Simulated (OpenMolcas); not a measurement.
# C8H16 (diisobutylene): a chain of runs

Wanted: the energy (HF/STO-3G), then a single-point energy (CASSCF(2,2)/STO-3G), then the energy (CASPT2(2,2)/STO-3G) of C8H16 (diisobutylene). 

The calculation is run with OpenMolcas 26.06.

## 1. The structure to begin with

C8H16: 24 atoms, total charge 0, spin state singlet. As SMILES, `C=C(C)CC(C)(C)C`. The coordinates come from a GFN2-xTB relaxation. This is one conformer, not always the lowest.

Some bond lengths: C1–C2 1.324 Å, C2–C3 1.500 Å, C2–C4 1.506 Å, C4–C5 1.547 Å, C5–C6 1.532 Å, C5–C7 1.529 Å, C5–C8 1.529 Å, C1–H9 1.077 Å, C1–H10 1.078 Å, C3–H11 1.091 Å, C3–H12 1.087 Å, C3–H13 1.087 Å, C4–H14 1.093 Å, C4–H15 1.092 Å, C6–H16 1.088 Å, C6–H17 1.088 Å. Some angles: C1–C2–C3 121.5°, C1–C2–C4 122.2°, C3–C2–C4 116.2°, C2–C4–C5 115.4°, C4–C5–C6 107.9°, C4–C5–C7 111.1°, C4–C5–C8 110.7°, C6–C5–C7 109.1°, C6–C5–C8 109.0°, C7–C5–C8 109.1°.

## 2. A single-point energy at HF/STO-3G (run 1)

The input, input.xyz:

```xyz
24

C      1.469020    -1.406790    -1.418110
C      0.429510    -0.586320    -1.440860
C      0.231310     0.396230    -2.556680
C     -0.652000    -0.631410    -0.393690
C     -0.353500     0.156270     0.904170
C     -1.595220     0.077930     1.797840
C     -0.049860     1.623610     0.598780
C      0.834560    -0.455530     1.646450
H      1.595290    -2.152260    -0.651700
H      2.236810    -1.370820    -2.173310
H     -0.615110     0.083310    -3.170120
H      1.112310     0.450950    -3.191760
H      0.009150     1.389580    -2.173900
H     -0.831530    -1.671920    -0.113160
H     -1.575070    -0.236770    -0.824100
H     -1.423640     0.605890     2.733330
H     -1.837680    -0.956980     2.029990
H     -2.454710     0.528120     1.305350
H      0.865910     1.713260     0.019620
H      0.080710     2.179010     1.525690
H     -0.866600     2.080850     0.043540
H      0.643220    -1.499520     1.884760
H      1.735310    -0.396810     1.041090
H      1.011790     0.080110     2.576790
```

The input, step1.input:

```
>>> EXPORT MOLCAS_PRINT=2
&GATEWAY
Coord
input.xyz
Basis
STO-3G
Group
NoSym
&SEWARD
&SCF
PrOrbitals
0
```

Run with:

```bash
export MOLCAS_MEM=1860
pymolcas step1.input > step1.log
```

Standard output:

```text
--- Start Module: gateway ---
[...]
--- Stop Module: gateway /rc=_RC_ALL_IS_WELL_ ---
--- Start Module: seward ---
[...]
      Basis functions           56
--- Stop Module: seward /rc=_RC_ALL_IS_WELL_ ---
[...]
--- Start Module: scf ---
[...]
       Convergence after  10 Iterations
[...]
::    Total SCF energy                               -308.5573581046
[...]
      Total spin, S                                     0.0000000000
[...]
      Total electronic charge=   64.000000
      Total            charge=   -0.000000
[...]
      Dipole Moment (debye):
      Origin of the operator (angstrom)=    0.0308   -0.0810   -0.0845
                   X= -2.9626E-01               Y=  2.4001E-01               Z=  2.8349E-02           Total=  3.8233E-01
      Quadrupole Moment (debye*angstrom):
[...]
--- Stop Module: scf /rc=_RC_ALL_IS_WELL_ ---
[...]
```

It took 2.8 s on 1 thread of Arm Neoverse V1, shared host; peak memory 0.39 GiB.

## 3. The energy at CASSCF(2,2)/STO-3G (run 2)

input.xyz is that of step 2.

The input, step2.input:

```
&GATEWAY
  COORD
  input.xyz
  BASIS
  STO-3G
  GROUP
  NoSym

&SEWARD

&RASSCF
  FILEORB
  $CurrDir/step1.ScfOrb
  SPIN
  1
  NACTEL
  2 0 0
  INACTIVE
  31
  RAS2
  2
  ORBLISTING
  Nothing
  ORBAPPEAR
  Compact
```

Run with:

```bash
export MOLCAS_MEM=1860
pymolcas step2.input > step2.log
```

Standard output:

```text
--- Start Module: gateway ---
[...]
--- Stop Module: gateway /rc=_RC_ALL_IS_WELL_ ---
--- Start Module: seward ---
[...]
      Basis functions           56
--- Stop Module: seward /rc=_RC_ALL_IS_WELL_ ---
[...]
--- Start Module: rasscf ---
[...]
      Number of active orbitals                  2
[...]
      Spin quantum number                      0.0
[...]
      Active orbitals                            2
[...]
      Number of CSFs                             3
[...]
      Number of root(s) required                 1
[...]
      Convergence after 12 iterations
[...]
      printout of CI-coefficients larger than  0.05 for root  1
      energy=    -308.598300
      conf/sym  11     Coeff  Weight
             1  20   0.97097 0.94279
             3  02  -0.23919 0.05721
      Natural orbitals and occupation numbers for root  1
      sym 1:   1.885572   0.114428
      ************************************************************************************************************************
      *                                                    Final results                                                     *
[...]
::    RASSCF root number  1 Total energy:   -308.59830026
[...]
      Total electronic charge=   64.000000
      Total            charge=   -0.000000
[...]
      Dipole Moment (debye):
      Origin of the operator (angstrom)=    0.0308   -0.0810   -0.0845
                   X= -1.8354E-01               Y=  1.4709E-01               Z=  1.8005E-02           Total=  2.3590E-01
      Quadrupole Moment (debye*angstrom):
[...]
--- Stop Module: rasscf /rc=_RC_ALL_IS_WELL_ ---
[...]
```

Wall time 3.3 s (1 thread of Arm Neoverse V1, shared host); peak memory 0.39 GiB.

## 4. The energy at CASPT2(2,2)/STO-3G (ipea shift 0.25 Eh, pt2 variant SS) (run 3)

input.xyz is that of step 3.

The input, step3.inp:

```
>>> EXPORT MOLCAS_PRINT=2
&GATEWAY
COORD
input.xyz
BASIS
STO-3G
GROUP
NoSym
&SEWARD
&RASSCF
FILEORB
$CurrDir/step2.RasOrb
SPIN
1
NACTEL
2 0 0
INACTIVE
31
RAS2
2
ORBLISTING
Nothing
ORBAPPEAR
Compact
&CASPT2
IMAGINARY
0.2
```

Run with:

```bash
export MOLCAS_MEM=1860
pymolcas step3.inp > step3.log
```

Standard output:

```text
--- Start Module: gateway ---
[...]
--- Stop Module: gateway /rc=_RC_ALL_IS_WELL_ ---
[...]
      Basis functions           56
[...]
--- Start Module: rasscf ---
[...]
      Number of active orbitals                  2
[...]
      Spin quantum number                      0.0
[...]
      Active orbitals                            2
[...]
      Number of CSFs                             3
[...]
      Number of root(s) required                 1
[...]
      Convergence after  4 iterations
[...]
      printout of CI-coefficients larger than  0.05 for root  1
      energy=    -308.598300
      conf/sym  11     Coeff  Weight
             1  20   0.97097 0.94279
             3  02  -0.23919 0.05721
      Natural orbitals and occupation numbers for root  1
      sym 1:   1.885572   0.114428
      ************************************************************************************************************************
      *                                                    Final results                                                     *
[...]
::    RASSCF root number  1 Total energy:   -308.59830026
[...]
      Total electronic charge=   64.000000
      Total            charge=   -0.000000
[...]
      Dipole Moment (debye):
      Origin of the operator (angstrom)=    0.0308   -0.0810   -0.0845
                   X= -1.8355E-01               Y=  1.4709E-01               Z=  1.7987E-02           Total=  2.3590E-01
      Quadrupole Moment (debye*angstrom):
[...]
--- Stop Module: rasscf /rc=_RC_ALL_IS_WELL_ ---
--- Start Module: caspt2 ---
[...]
      E2 (Variational):          -0.3932843089
      Total energy:            -308.9915845737
[...]
      Reference weight:           0.86970
[...]
::    CASPT2 Root  1     Total energy:   -308.99158457
[...]
--- Stop Module: caspt2 /rc=_RC_ALL_IS_WELL_ ---
[...]
```

Wall time 3.3 s (1 thread of Arm Neoverse V1, shared host); peak memory 0.39 GiB.

## 5. Results

| quantity | value |
| --- | --- |
| run 1, HF/STO-3G: total energy | -308.55736 Eh |
| run 1, HF/STO-3G: dipole moment | 0.38 D |
| run 1, HF/STO-3G: HOMO energy | -7.91 eV |
| run 1, HF/STO-3G: LUMO energy | 8.77 eV |
| run 1, HF/STO-3G: HOMO–LUMO gap | 16.68 eV |
| run 2, CASSCF(2,2)/STO-3G: total energy | -308.59830 Eh |
| run 2, CASSCF(2,2)/STO-3G: dipole moment (CASSCF density) | 0.24 D |
| run 3, CASPT2(2,2)/STO-3G: total energy | -308.99158 Eh |
| run 3, CASPT2(2,2)/STO-3G: dipole moment (CASSCF density) | 0.24 D |

In words: Mulliken charges (run 2, CASSCF(2,2)/STO-3G) run from -0.19 on C3 to +0.06 on H13; they depend strongly on the basis. Mulliken charges (run 3, CASPT2(2,2)/STO-3G) of the CASSCF density run from -0.19 on C3 to +0.06 on H13.
